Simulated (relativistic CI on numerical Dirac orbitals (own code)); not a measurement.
# Ra⁶⁵⁺: one ion under different settings

Aim: see what numerical and physical settings do to the SCF, the total energy and the lowest levels of Ra⁶⁵⁺.

Program: relativistic CI on numerical Dirac orbitals (own code) version 3. Level of theory: Dirac-Coulomb-Breit CI, KLI orbitals optimised for each configuration, model QED (radiative potential, 1s self-energy scaled to tabulated hydrogen-like ionisation energies), numerical settings as typed. These are calculated values, not measurements, unless marked.

### 1 Starting point

| Item | Value |
| --- | --- |
| ion | Ra⁶⁵⁺ (Ra LXVI) |
| nuclear charge | 88 |
| electrons | 23 |
| isotope | A = 226 |

### 2 The usual input

Settings, as recorded:

```ini
atom Ra  Z=88  charge=65  electrons=23
nucleus A=226  rms_radius_fm=5.7211
hamiltonian dirac-coulomb  breit=on  qed=on  c_scale=1
orbitals kli  potential=per-configuration
slater_scale 1
correlation none
mixing on
grid step=0.0125 r_max=2.1
scf mixing=0.4 start=green max_iterations=150 tolerance=2e-08 node_fill=0.05
configurations
  [Ar] 3d5
end
```

On the command line:

```console
python run_levels.py task.json out
```

The settings of every run stand in task.json; they run in order.

From the run's result record (rounded, not every field):

```text
{
  "status": "converged",
  "levels [i, E_cm, J2, conf, term, w_term, w_jj]": [
    [0, 0, 5, "3d5", "2D", 0.2757, 0.9912],
    [1, 1168403.6, 5, "3d5", "6S", 0.3012, 0.9841],
    [2, 1280252.6, 7, "3d5", "4G", 0.2997, 0.9981],
    [3, 1281818.4, 11, "3d5", "2H", 0.4689, 0.9976],
    [4, 1310054.8, 3, "3d5", "4D", 0.3695, 0.9963],
    [5, 1351469.1, 9, "3d5", "2G", 0.3636, 0.9934],
    [6, 1401352.7, 5, "3d5", "2D", 0.4007, 0.9868],
    [7, 1443171.5, 7, "3d5", "2F", 0.3914, 0.9943],
    [8, 1459620.5, 1, "3d5", "2S", 0.3596, 0.9742],
    [9, 1650505.5, 3, "3d5", "2D", 0.6646, 0.9753],
    [10, 2439902.3, 5, "3d5", "6S", 0.3914, 0.9792],
    [11, 2522330.3, 11, "3d5", "4G", 0.5128, 0.9975],
    [12, 2531406.9, 7, "3d5", "4D", 0.5235, 0.9982],
    [13, 2548976, 9, "3d5", "4G", 0.6528, 0.993],
    "... 16 more rows left out ..."
  ],
  "total_energy [Ha]": -20650.335566,
  "n_levels_all": 37,
  "overlap": 2.95821e-12,
  "scf_iterations": [9],
  "orbital_energies [Ha]": {"1s": -3994.09, "2s": -874.878, "2p1/2": -850.659, "2p3/2": -736.655, "3s": -331.347, "3p1/2": -321.277, "3p3/2": -292.642, "3d3/2": -278.014, "3d5/2": -271.791},
  "configurations [conf, odd, states, E_av_Ha, breit_Ha, qed_Ha]": [
    ["3d5", 0, 252, -20688.57769, 28.4, 22.05]
  ],
  "scf_steps of the first configuration [iteration, E_Ha, residual, outer_eigenvalue_Ha]": [
    [1, -20571.30316, 6.87, -373.4],
    [2, -20649.22349, 4.02, -328.5],
    [3, -20688.49598, 0.13, -271.6],
    [4, -20688.5679, 0.059, -272.5],
    [5, -20688.57769, 0.000143, -271.8],
    [6, -20688.57769, 3.82e-05, -271.8],
    [7, -20688.57769, 2.18e-06, -271.8],
    [8, -20688.57769, 2.63e-08, -271.8],
    [9, -20688.57769, 1.86e-08, -271.8]
  ]
}
```

Wall time 0.04 s (1 thread, shared host).

### 3 Node fill 0

Changes to the settings of step 2:

```diff
@@ -8,3 +8,3 @@
 grid step=0.0125 r_max=2.1
-scf mixing=0.4 start=green max_iterations=150 tolerance=2e-08 node_fill=0.05
+scf mixing=0.4 start=green max_iterations=150 tolerance=2e-08 node_fill=0
 configurations
```

Results of the run:

```text
{
  "status": "converged",
  "levels [i, E_cm, J2, conf, term, w_term]": [
    [0, 0, 5, "3d5", "2D", 0.2757],
    [1, 1168173.3, 5, "3d5", "6S", 0.3012],
    [2, 1280048.2, 7, "3d5", "4G", 0.2997],
    [3, 1281599.7, 11, "3d5", "2H", 0.4689],
    [4, 1309865.5, 3, "3d5", "4D", 0.3695],
    [5, 1351276.4, 9, "3d5", "2G", 0.3636],
    [6, 1401176.5, 5, "3d5", "2D", 0.4007],
    [7, 1443009.3, 7, "3d5", "2F", 0.3914],
    "... 22 more rows left out ..."
  ],
  "total_energy [Ha]": -20650.323305,
  "n_levels_all": 37,
  "overlap": 2.95919e-12,
  "scf_iterations": [9],
  "orbital_energies [Ha]": {"1s": -3994.68, "2s": -875.133, "2p1/2": -850.958, "2p3/2": -736.909, "3s": -331.401, "3p1/2": -321.347, "3p3/2": -292.695, "3d3/2": -278.085, "3d5/2": -271.856},
  "configurations [conf, odd, states, E_av_Ha, breit_Ha, qed_Ha]": [
    ["3d5", 0, 252, -20688.57684, 28.4, 22.05]
  ],
  "scf_steps of the first configuration [iteration, E_Ha, residual, outer_eigenvalue_Ha]": [
    [1, -20571.30316, 6.86, -373.4],
    [2, -20649.12987, 4.01, -328.5],
    [3, -20688.50621, 0.13, -271.6],
    [4, -20688.56353, 0.0589, -272.6],
    [5, -20688.57684, 0.000138, -271.9],
    [6, -20688.57684, 3.08e-05, -271.9],
    [7, -20688.57684, 2.42e-06, -271.9],
    [8, -20688.57684, 2.96e-08, -271.9],
    [9, -20688.57684, 1.89e-08, -271.9]
  ]
}
```

It took 0.04 s on 1 thread, shared host.

### 4 QED terms off

Settings, as recorded:

```ini
atom Ra  Z=88  charge=65  electrons=23
nucleus A=226  rms_radius_fm=5.7211
hamiltonian dirac-coulomb  breit=on  qed=off  c_scale=1
orbitals kli  potential=per-configuration
slater_scale 1
correlation none
mixing on
grid step=0.0125 r_max=2.1
scf mixing=0.4 start=green max_iterations=150 tolerance=2e-08 node_fill=0.05
configurations
  [Ar] 3d5
end
```

Results of the run:

```text
{
  "status": "converged",
  "levels [i, E_cm, J2, conf, term, w_term]": [
    [0, 0, 5, "3d5", "2D", 0.2756],
    [1, 1165348.8, 5, "3d5", "6S", 0.3014],
    [2, 1277216.4, 7, "3d5", "4G", 0.2998],
    [3, 1278780.8, 11, "3d5", "2H", 0.4688],
    [4, 1307013.3, 3, "3d5", "4D", 0.3695],
    [5, 1348420.2, 9, "3d5", "2G", 0.3635],
    [6, 1398293.3, 5, "3d5", "2D", 0.4005],
    [7, 1440125.9, 7, "3d5", "2F", 0.3914],
    "... 22 more rows left out ..."
  ],
  "total_energy [Ha]": -20672.355277,
  "n_levels_all": 37,
  "overlap": 2.95821e-12,
  "scf_iterations": [9],
  "orbital_energies [Ha]": {"1s": -3994.09, "2s": -874.878, "2p1/2": -850.659, "2p3/2": -736.655, "3s": -331.347, "3p1/2": -321.277, "3p3/2": -292.642, "3d3/2": -278.014, "3d5/2": -271.791},
  "configurations [conf, odd, states, E_av_Ha, breit_Ha, qed_Ha]": [
    ["3d5", 0, 252, -20688.57769, 28.4, 0]
  ],
  "scf_steps of the first configuration [iteration, E_Ha, residual, outer_eigenvalue_Ha]": [
    [1, -20571.30316, 6.87, -373.4],
    [2, -20649.22349, 4.02, -328.5],
    [3, -20688.49598, 0.13, -271.6],
    [4, -20688.5679, 0.059, -272.5],
    [5, -20688.57769, 0.000143, -271.8],
    [6, -20688.57769, 3.82e-05, -271.8],
    [7, -20688.57769, 2.18e-06, -271.8],
    [8, -20688.57769, 2.63e-08, -271.8],
    [9, -20688.57769, 1.86e-08, -271.8]
  ]
}
```

Run time: 0.021 s. Hardware: 1 thread, shared host.

### 5 Nuclear radius 5.149

Settings, as recorded:

```ini
atom Ra  Z=88  charge=65  electrons=23
nucleus A=226  rms_radius_fm=5.1490
hamiltonian dirac-coulomb  breit=on  qed=on  c_scale=1
orbitals kli  potential=per-configuration
slater_scale 1
correlation none
mixing on
grid step=0.0125 r_max=2.1
scf mixing=0.4 start=green max_iterations=150 tolerance=2e-08 node_fill=0.05
configurations
  [Ar] 3d5
end
```

Results of the run:

```text
{
  "status": "converged",
  "levels [i, E_cm, J2, conf, term, w_term]": [
    [0, 0, 5, "3d5", "2D", 0.2757],
    [1, 1168388.2, 5, "3d5", "6S", 0.3012],
    [2, 1280237.1, 7, "3d5", "4G", 0.2997],
    [3, 1281803, 11, "3d5", "2H", 0.4689],
    [4, 1310039.1, 3, "3d5", "4D", 0.3695],
    [5, 1351453.4, 9, "3d5", "2G", 0.3636],
    [6, 1401336.8, 5, "3d5", "2D", 0.4007],
    [7, 1443155.4, 7, "3d5", "2F", 0.3914],
    "... 22 more rows left out ..."
  ],
  "total_energy [Ha]": -20651.983185,
  "n_levels_all": 37,
  "overlap": 3.12291e-12,
  "scf_iterations": [9],
  "orbital_energies [Ha]": {"1s": -3994.75, "2s": -874.987, "2p1/2": -850.665, "2p3/2": -736.652, "3s": -331.375, "3p1/2": -321.279, "3p3/2": -292.641, "3d3/2": -278.013, "3d5/2": -271.791},
  "configurations [conf, odd, states, E_av_Ha, breit_Ha, qed_Ha]": [
    ["3d5", 0, 252, -20690.26523, 28.4, 22.08]
  ],
  "scf_steps of the first configuration [iteration, E_Ha, residual, outer_eigenvalue_Ha]": [
    [1, -20572.984, 6.87, -373.4],
    [2, -20650.90882, 4.02, -328.5],
    [3, -20690.18352, 0.13, -271.6],
    [4, -20690.25544, 0.059, -272.5],
    [5, -20690.26523, 0.000143, -271.8],
    [6, -20690.26523, 3.82e-05, -271.8],
    [7, -20690.26523, 2.19e-06, -271.8],
    [8, -20690.26523, 2.63e-08, -271.8],
    [9, -20690.26523, 1.86e-08, -271.8]
  ]
}
```

Wall time 0.04 s (1 thread, shared host).

The changed nuclear radius is not that of the isotope named.

### 6 Slater scale 1.2, QED terms off, iteration limit 30

Settings, as recorded:

```ini
atom Ra  Z=88  charge=65  electrons=23
nucleus A=226  rms_radius_fm=5.7211
hamiltonian dirac-coulomb  breit=on  qed=off  c_scale=1
orbitals kli  potential=per-configuration
slater_scale 1.2
correlation none
mixing on
grid step=0.0125 r_max=2.1
scf mixing=0.4 start=green max_iterations=30 tolerance=2e-08 node_fill=0.05
configurations
  [Ar] 3d5
end
```

Results of the run:

```text
{
  "status": "converged",
  "levels [i, E_cm, J2, conf, term, w_term]": [
    [0, 0, 5, "3d5", "2D", 0.2696],
    [1, 1137067.2, 5, "3d5", "6S", 0.3147],
    [2, 1275380.4, 7, "3d5", "4G", 0.3064],
    [3, 1281577.6, 11, "3d5", "2H", 0.4625],
    [4, 1307796.2, 3, "3d5", "4D", 0.373],
    [5, 1361312.2, 9, "3d5", "2G", 0.352],
    [6, 1418034.5, 5, "3d5", "2D", 0.3845],
    [7, 1469930.9, 7, "3d5", "2F", 0.3926],
    "... 22 more rows left out ..."
  ],
  "total_energy [Ha]": -20672.428638,
  "n_levels_all": 37,
  "overlap": 2.95821e-12,
  "scf_iterations": [9],
  "orbital_energies [Ha]": {"1s": -3994.09, "2s": -874.878, "2p1/2": -850.659, "2p3/2": -736.655, "3s": -331.347, "3p1/2": -321.277, "3p3/2": -292.642, "3d3/2": -278.014, "3d5/2": -271.791},
  "configurations [conf, odd, states, E_av_Ha, breit_Ha, qed_Ha]": [
    ["3d5", 0, 252, -20688.57769, 28.4, 0]
  ],
  "scf_steps of the first configuration [iteration, E_Ha, residual, outer_eigenvalue_Ha]": [
    [1, -20571.30316, 6.87, -373.4],
    [2, -20649.22349, 4.02, -328.5],
    [3, -20688.49598, 0.13, -271.6],
    [4, -20688.5679, 0.059, -272.5],
    [5, -20688.57769, 0.000143, -271.8],
    [6, -20688.57769, 3.82e-05, -271.8],
    [7, -20688.57769, 2.18e-06, -271.8],
    [8, -20688.57769, 2.63e-08, -271.8],
    [9, -20688.57769, 1.86e-08, -271.8]
  ]
}
```

It took 0.023 s on 1 thread, shared host.

### 7 Node fill 50

Settings, as recorded:

```ini
atom Ra  Z=88  charge=65  electrons=23
nucleus A=226  rms_radius_fm=5.7211
hamiltonian dirac-coulomb  breit=on  qed=on  c_scale=1
orbitals kli  potential=per-configuration
slater_scale 1
correlation none
mixing on
grid step=0.0125 r_max=2.1
scf mixing=0.4 start=green max_iterations=60 tolerance=2e-08 node_fill=50
configurations
  [Ar] 3d5
end
```

Results of the run:

```text
{
  "status": "converged",
  "levels [i, E_cm, J2, conf, term, w_term]": [
    [0, 0, 5, "3d5", "2D", 0.2761],
    [1, 1175431.7, 5, "3d5", "6S", 0.3003],
    [2, 1286326.5, 7, "3d5", "4G", 0.2992],
    [3, 1288171.6, 11, "3d5", "2H", 0.4693],
    [4, 1315681.9, 3, "3d5", "4D", 0.3692],
    [5, 1357088.2, 9, "3d5", "2G", 0.3644],
    [6, 1406464.6, 5, "3d5", "2D", 0.4017],
    [7, 1447815.4, 7, "3d5", "2F", 0.3914],
    "... 22 more rows left out ..."
  ],
  "total_energy [Ha]": -20650.321222,
  "n_levels_all": 37,
  "overlap": 2.95211e-12,
  "scf_iterations": [10],
  "orbital_energies [Ha]": {"1s": -3975.99, "2s": -866.209, "2p1/2": -840.573, "2p3/2": -727.995, "3s": -327.48, "3p1/2": -317.159, "3p3/2": -288.986, "3d3/2": -274.231, "3d5/2": -268.173},
  "configurations [conf, odd, states, E_av_Ha, breit_Ha, qed_Ha]": [
    ["3d5", 0, 252, -20688.15715, 28.13, 21.96]
  ],
  "scf_steps of the first configuration [iteration, E_Ha, residual, outer_eigenvalue_Ha]": [
    [1, -20571.30316, 7.23, -373.4],
    [2, -20652.59989, 4.23, -326.8],
    [3, -20687.60617, 0.148, -267.9],
    [4, -20688.25998, 0.0571, -268.9],
    [5, -20688.15813, 0.00054, -268.2],
    [6, -20688.15763, 0.000255, -268.2],
    [7, -20688.15717, 8.14e-06, -268.2],
    [8, -20688.15715, 7.69e-08, -268.2],
    [9, -20688.15715, 2.36e-08, -268.2],
    [10, -20688.15715, 2.07e-11, -268.2]
  ]
}
```

It took 0.042 s on 1 thread, shared host.

This setting is unsound; the numbers are not properties of the ion.

### 8 The runs side by side

| setting | total energy less usual (Ha) | largest shift of a level among the lowest eight of both runs, same label and place (cm⁻¹) | SCF iterations | time | lowest level | kind of change |
| --- | --- | --- | --- | --- | --- | --- |
| usual | 0 | 0 | 9 | 0.04 s | 3d5 [3d5/2] J=5/2 | - |
| node fill 0 | 0.0123 | 230 | 9 | 0.04 s | 3d5 [3d5/2] J=5/2 | numerical |
| QED terms off | -22 | 3060 | 9 | 0.021 s | 3d5 [3d5/2] J=5/2 | model term |
| nuclear radius 5.149 | -1.65 | 16.0 | 9 | 0.04 s | 3d5 [3d5/2] J=5/2 | unphysical constant |
| Slater scale 1.2, QED terms off, iteration limit 30 | -22.1 | 31300 | 9 | 0.023 s | 3d5 [3d5/2] J=5/2 | model term |
| node fill 50 | 0.0143 | 7030 | 10 | 0.042 s | 3d5 [3d5/2] J=5/2 | unsound |

### 9 Outcome

| quantity | value |
| --- | --- |
| lowest level, usual settings | 3d5 [3d5/2] J=5/2 |
| total energy | -20650.3356 Ha |
| first excitation | 144.86 eV |

In words: Among the runs whose levels can be followed, they move most under «Slater scale 1.2, QED terms off, iteration limit 30» (model term), by up to 31300 cm⁻¹. Only the listed configurations are in the model.
